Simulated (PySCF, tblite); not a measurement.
# C₅H₇FSe: geometry, infrared bands and NMR shifts

What infrared bands and NMR shifts should C₅H₇FSe (`CC1=C[Se][C@@H](F)C1`) show?

Computed with tblite 0.8.0 and PySCF 2.14.0, with density-fitted response routines of our own, on a single molecule in the gas phase. Atoms are numbered from 0 throughout.

## (1) The starting structure

14 atoms, charge 0, multiplicity 1; geometry from: force field or distance geometry start.

Bonds of the start (Å): C0–C1 1.53, C1–C2 1.31, C2–Se3 1.97, Se3–C4 2.00, C4–F5 1.36, C4–C6 1.52, C6–C1 1.46, C0–H7 1.11, C0–H8 1.09, C0–H9 1.08, C2–H10 1.08, C4–H11 1.08, C6–H12 1.12, C6–H13 1.12.

## (2) Relaxing the molecule with GFN2-xTB

Job settings and geometry (Å):

```
{"job": {"kind": "relax", "xc": "GFN2-xTB", "basis": "xTB"}, "charge": 0, "multiplicity": 1}
C      1.935900    -0.137500    -0.134200
C      0.465600     0.292400    -0.120600
C      0.143700     1.540100     0.098000
Se    -1.824500     1.574300     0.027500
C     -1.828700    -0.366000     0.519800
F     -2.975800    -0.970400     0.112000
C     -0.615900    -0.658700    -0.348800
H      1.929200    -1.182900     0.235000
H      2.545300     0.450300     0.549300
H      2.322200    -0.149200    -1.144500
H      0.777400     2.393400     0.260200
H     -1.579100    -0.475200     1.568600
H     -1.001400    -0.582400    -1.396100
H     -0.294600    -1.728400    -0.248300
```

On the command line:

```
$ OMP_NUM_THREADS=1 python probes_run.py task.json out
```

The driver reads the jobs from task.json and runs them one after another.

Output:

```text
step      E/eV     max force
  0    -602.31015    3.259
  1    -602.57751    1.222
  2    -602.66661    0.896
  3    -602.77192    0.637
  4    -602.80504    0.403
  5    -602.82055    0.361
  6    -602.83423    0.313
  7    -602.85154    0.344
  8    -602.86118    0.213
  9    -602.86620    0.197
 10    -602.87019    0.218
 11    -602.87460    0.250
 12    -602.87855    0.208
 13    -602.88193    0.144
 14    -602.88513    0.150
 15    -602.88872    0.197
 16    -602.89259    0.211
 17    -602.89613    0.187
 18    -602.89942    0.180
 19    -602.90311    0.211
 20    -602.90738    0.248
 21    -602.91223    0.243
 22    -602.91782    0.179
 23    -602.92408    0.202
 24    -602.93076    0.209
 25    -602.93767    0.210
 26    -602.94430    0.198
 27    -602.95039    0.181
 28    -602.95630    0.200
 29    -602.96220    0.206
 30    -602.96633    0.271
 31    -602.96660    0.360
 32    -602.97316    0.149
 33    -602.97588    0.130
 34    -602.97986    0.146
 35    -602.98241    0.183
 36    -602.98559    0.161
 37    -602.98816    0.111
 38    -602.98975    0.148
 39    -602.99169    0.137
 40    -602.99344    0.130
 41    -602.99676    0.103
 42    -602.99814    0.105
 43    -603.00121    0.142
 44    -603.00318    0.157
 45    -603.00502    0.142
 46    -603.00579    0.159
 47    -603.00745    0.103
 48    -603.00847    0.086
 49    -603.01008    0.097
 50    -603.01165    0.120
 51    -603.01386    0.126
 52    -603.01634    0.124
 53    -603.01873    0.104
 54    -603.01916    0.255
 55    -603.02111    0.096
 56    -603.02194    0.081
 57    -603.02339    0.089
 58    -603.02406    0.068
 59    -603.02487    0.095
 60    -603.02548    0.091
 61    -603.02628    0.066
 62    -603.02716    0.076
 63    -603.02804    0.069
 64    -603.02866    0.086
 65    -603.02939    0.080
 66    -603.02995    0.056
 67    -603.03046    0.049
 68    -603.03080    0.044
 69    -603.03115    0.044
 70    -603.03135    0.026
 71    -603.03150    0.022
 72    -603.03159    0.019
 73    -603.03165    0.016
 74    -603.03170    0.017
 75    -603.03175    0.018
 76    -603.03182    0.025
 77    -603.03191    0.028
 78    -603.03200    0.025
 79    -603.03209    0.021
 80    -603.03218    0.023
 81    -603.03227    0.023
 82    -603.03236    0.021
 83    -603.03244    0.017
 84    -603.03249    0.016
 85    -603.03252    0.016
 86    -603.03255    0.017
 87    -603.03261    0.018
 88    -603.03266    0.017
 89    -603.03271    0.021
 90    -603.03275    0.022
 91    -603.03281    0.023
 92    -603.03293    0.028
 93    -603.03313    0.043
 94    -603.03339    0.052
 95    -603.03366    0.045
 96    -603.03385    0.032
 97    -603.03399    0.022
 98    -603.03411    0.018
 99    -603.03416    0.012
100    -603.03418    0.011
101    -603.03419    0.006
```

The steps of the relaxation: (not every step is listed)

```csv
step,energy from step 0 (eV),largest force (eV/Å)
0,0.0000,3.2587
1,-0.2674,1.2225
2,-0.3565,0.8965
3,-0.4618,0.6373
4,-0.4949,0.4035
5,-0.5104,0.3615
6,-0.5241,0.3133
7,-0.5414,0.3440
8,-0.5510,0.2126
16,-0.5824,0.2113
24,-0.6206,0.2086
32,-0.6630,0.1494
40,-0.6833,0.1302
48,-0.6983,0.0860
56,-0.7118,0.0809
64,-0.7185,0.0858
72,-0.7214,0.0191
80,-0.7220,0.0226
88,-0.7225,0.0173
96,-0.7237,0.0321
97,-0.7238,0.0222
98,-0.7240,0.0185
99,-0.7240,0.0119
100,-0.7240,0.0106
101,-0.7240,0.0062
```

Distances of close pairs at the start and the end, largest changes first:

```csv
bond,before (Å),after (Å),change (Å)
C2–Se3,1.970,1.898,-0.072
C1–C6,1.458,1.506,+0.048
C0–C1,1.532,1.492,-0.040
C6–H13,1.121,1.093,-0.028
C6–H12,1.119,1.093,-0.026
C1–C2,1.307,1.328,+0.021
C0–H7,1.109,1.090,-0.019
Se3–C4,2.002,1.984,-0.018
```

The final coordinates are the input of the step that follows.

## (3) Infrared spectrum with GFN2-xTB

Job settings and geometry (Å):

```
{"job": {"kind": "ir", "xc": "GFN2-xTB", "basis": "xTB"}, "charge": 0, "multiplicity": 1}
C      1.885854    -0.071288    -0.479971
C      0.518158     0.252888     0.020464
C      0.129955     1.444344     0.459959
Se    -1.680465     1.565693     1.015622
C     -1.899742    -0.252007     0.252425
F     -2.536737    -0.133416    -0.954849
C     -0.509884    -0.847230     0.061862
H      2.306281    -0.900423     0.088659
H      2.545261     0.787490    -0.391600
H      1.840455    -0.373031    -1.526390
H      0.741677     2.327773     0.518956
H     -2.559483    -0.849216     0.889859
H     -0.500585    -1.425727    -0.865064
H     -0.281423    -1.526321     0.887903
```

Output:

```text
mode    cm-1     km/mol
  1      66.8      1.53
  2     132.2      0.40
  3     196.4      0.37
  4     269.4      4.74
  5     292.2      2.15
  6     315.1      3.71
  7     399.9      2.31
  8     414.5      0.64
  9     514.9      1.76
 10     651.6      1.34
 11     705.8     15.14
 12     755.7      9.34
 13     862.8     27.45
 14     899.7     25.26
 15     976.1     22.98
 16    1012.2     13.87
 17    1040.6      3.79
 18    1044.0     77.52
 19    1096.5     24.39
 20    1129.3     22.10
 21    1167.0     17.70
 22    1229.2      8.17
 23    1278.2     19.37
 24    1306.5     15.05
 25    1399.1      2.94
 26    1438.2      5.06
 27    1472.4      6.08
 28    1474.5      6.37
 29    1670.1      5.91
 30    2923.7     21.24
 31    2953.1     22.35
 32    2976.5     10.12
 33    2997.7     19.93
 34    3012.1     27.62
 35    3054.7     17.61
 36    3106.1     14.35
```

Which atoms move in the most intense modes:

```csv
cm⁻¹,km/mol,atoms
863,27.4,"C6 33 %, H13 15 %, F5 11 %"
900,25.3,"C6 33 %, F5 11 %, C2 10 %"
976,23.0,"C4 20 %, H9 19 %, C6 12 %"
1044,77.5,"C4 19 %, H9 17 %, H7 10 %"
1096,24.4,"H10 59 %, C2 12 %"
1129,22.1,"H11 55 %, C4 24 %"
2953,22.4,H13 83 %
3012,27.6,"H7 58 %, H9 37 %"
```

## (4) Shielding tensors: PBE0/pcSseg-1

Same as in step 3 but for these lines:

```diff
@@ -1,2 +1,2 @@
-{"job": {"kind": "ir", "xc": "GFN2-xTB", "basis": "xTB"}, "charge": 0, "multiplicity": 1}
+{"job": {"kind": "nmr", "xc": "PBE0", "basis": "pcSseg-1"}, "charge": 0, "multiplicity": 1}
 C      1.885854    -0.071288    -0.479971
```

Level: GIAO PBE0/pcSseg-1 NMR shielding, non-relativistic, gas phase.

Output:

```text
coarse grid: 55840 points
cycle   1  E = -2695.1510521314  dE = -6.781e-02  |g| = 8.433e-01  |ddm| = 3.606e+00
cycle   2  E = -2695.1078730514  dE =  4.318e-02  |g| = 8.566e-01  |ddm| = 9.276e-01
cycle   3  E = -2695.2115995241  dE = -1.037e-01  |g| = 2.035e-01  |ddm| = 6.781e-01
cycle   4  E = -2695.2187108031  dE = -7.111e-03  |g| = 3.761e-02  |ddm| = 1.646e-01
cycle   5  E = -2695.2189094225  dE = -1.986e-04  |g| = 8.470e-03  |ddm| = 2.750e-02
cycle   6  E = -2695.2189265711  dE = -1.715e-05  |g| = 2.346e-03  |ddm| = 1.110e-02
cycle   7  E = -2695.2189279295  dE = -1.358e-06  |g| = 1.045e-03  |ddm| = 3.275e-03
final grid: 118328 points
cycle   8  E = -2695.2189109506  dE =  2.410e-07  |g| = 1.485e-03  |ddm| = 2.688e-03
cycle   9  E = -2695.2189101929  dE =  7.577e-07  |g| = 2.278e-03  |ddm| = 3.522e-03
cycle  10  E = -2695.2189114788  dE = -1.286e-06  |g| = 2.226e-04  |ddm| = 2.179e-03
cycle  11  E = -2695.2189114905  dE = -1.162e-08  |g| = 2.823e-05  |ddm| = 1.889e-04
cycle  12  E = -2695.2189114907  dE = -2.265e-10  |g| = 4.111e-06  |ddm| = 3.724e-05
converged SCF energy = -2695.2189114907

GIAO shielding tensors (ppm)
atom      isotropic    diamagn.    paramagn.     s11        s22        s33       span
  0 C      165.688     243.847     -78.159    149.327    159.132    188.604     39.277
  1 C       49.171     260.125    -210.954    -47.261     70.376    124.399    171.660
  2 C       58.705     251.096    -192.391    -29.126     87.692    117.550    146.677
  3 Se    1209.877    2997.258   -1787.380    682.412   1091.613   1855.607   1173.195
  4 C       74.008     240.335    -166.327     31.231     79.281    111.512     80.281
  5 F      327.064     472.890    -145.826    223.131    354.569    403.492    180.361
  6 C      132.909     246.470    -113.560    104.723    134.860    159.146     54.423
  7 H       29.795      28.189       1.606     25.495     27.836     36.053     10.558
  8 H       29.502      28.686       0.816     24.889     28.403     35.214     10.325
  9 H       29.660      28.193       1.468     25.305     27.758     35.917     10.612
 10 H       25.574      31.683      -6.109     22.645     26.164     27.914      5.268
 11 H       24.966      28.115      -3.148     21.123     24.774     29.002      7.879
 12 H       28.661      29.794      -1.133     24.398     28.350     33.234      8.836
 13 H       28.695      29.537      -0.842     24.530     27.476     34.078      9.548
```

It took 43 s on 1 thread of Arm Neoverse N1, shared host; peak memory 0.96 GiB.

Shifts follow as δ = σ(reference) − σ, with reference shieldings (ppm) from runs at the same level and on the same kind of geometry: 1H TMS 31.72, 13C TMS 186.9, 19F CFCl3 170.9, 77Se Me2Se 1758. The references are single molecules in the gas phase, so shifts against H2O, NH3, PH3, H3PO4 or CFCl3 are not on the usual liquid scales and can be off by tens of ppm. Atoms listed in one row are averaged.

```csv
atoms,environment,σ (ppm),δ (ppm)
C1,fully substituted alkene carbon,49.2,137.8
C2,alkene CH,58.7,128.2
C4,sp3 CH bonded to F and Se,74.0,112.9
C6,allylic sp3 CH2,132.9,54.0
C0,allylic methyl carbon,165.7,21.2
H11,hydrogen on an sp3 CH bonded to F and Se,24.97,6.75
H10,hydrogen on an alkene CH,25.57,6.14
H12,hydrogen on an allylic sp3 CH2,28.66,3.06
H13,hydrogen on an allylic sp3 CH2,28.69,3.02
"H7, H8, H9",hydrogen on an allylic methyl carbon,29.65,2.06
Se3,"selenium bonded to 2 C, in a 5-membered ring",1210,548
F5,fluorine on an sp3 carbon,327.1,-156.1
```

The run also stored atomic charges by several schemes (e):

```csv
atoms,Mulliken,IAO,Hirshfeld,ESP fit
C0,-0.13,-0.42,-0.11,-0.55
C1,-0.37,0.00,-0.01,0.40
C2,-0.12,-0.32,-0.10,-0.50
Se3,0.02,0.17,0.03,-0.04
C4,0.13,0.07,0.05,0.08
F5,-0.31,-0.31,-0.12,-0.18
C6,-0.11,-0.29,-0.08,-0.54
```

Mayer bond orders: C0–C1 1.07, C1–C2 1.78, C2–Se3 1.05, Se3–C4 1.02, C4–F5 0.89, C4–C6 0.99, C6–C1 1.02.

Ring of atoms C1, C2, Se3, C4, C6: NICS(0) -5.1, NICS(1) -3.4, NICS(1)zz -1.8 ppm (means of both faces).

## (5) Results

```
                                                              quantity                                value
                             strongest single infrared mode (GFN2-xTB)                 1044 cm⁻¹, 78 km/mol
                                          zero-point energy (GFN2-xTB)                        66.1 kcal/mol
                                13C shifts against TMS (PBE0/pcSseg-1)  137.8, 128.2, 112.9, 54.0, 21.2 ppm
1H shifts against TMS (PBE0/pcSseg-1, means over atoms taken as alike)     6.75, 6.14, 3.06, 3.02, 2.06 ppm
                             77Se shifts against Me2Se (PBE0/pcSseg-1)                              548 ppm
                              19F shifts against CFCl3 (PBE0/pcSseg-1)                           -156.1 ppm
```

**Reading.** Over 101 steps the energy fell by 0.724 eV; of the close pairs, C2–Se3 changed most, 1.970 to 1.898 Å. All 36 modes are real, so the xTB geometry is a minimum. GFN2-xTB is a fitted tight-binding method: band positions and strengths are rough. Its intensities can rank the bands wrongly. H11 (hydrogen on an sp3 CH bonded to F and Se) lies farthest downfield among hydrogen, at 6.75 ppm; its carbon carries F, which withdraws density. At PBE0/pcSseg-1: The largest span, 1173 ppm, is at Se3, where the paramagnetic term is -1787 ppm. Spin-orbit coupling is left out, which matters for shieldings and couplings at and beside the heavy atoms.
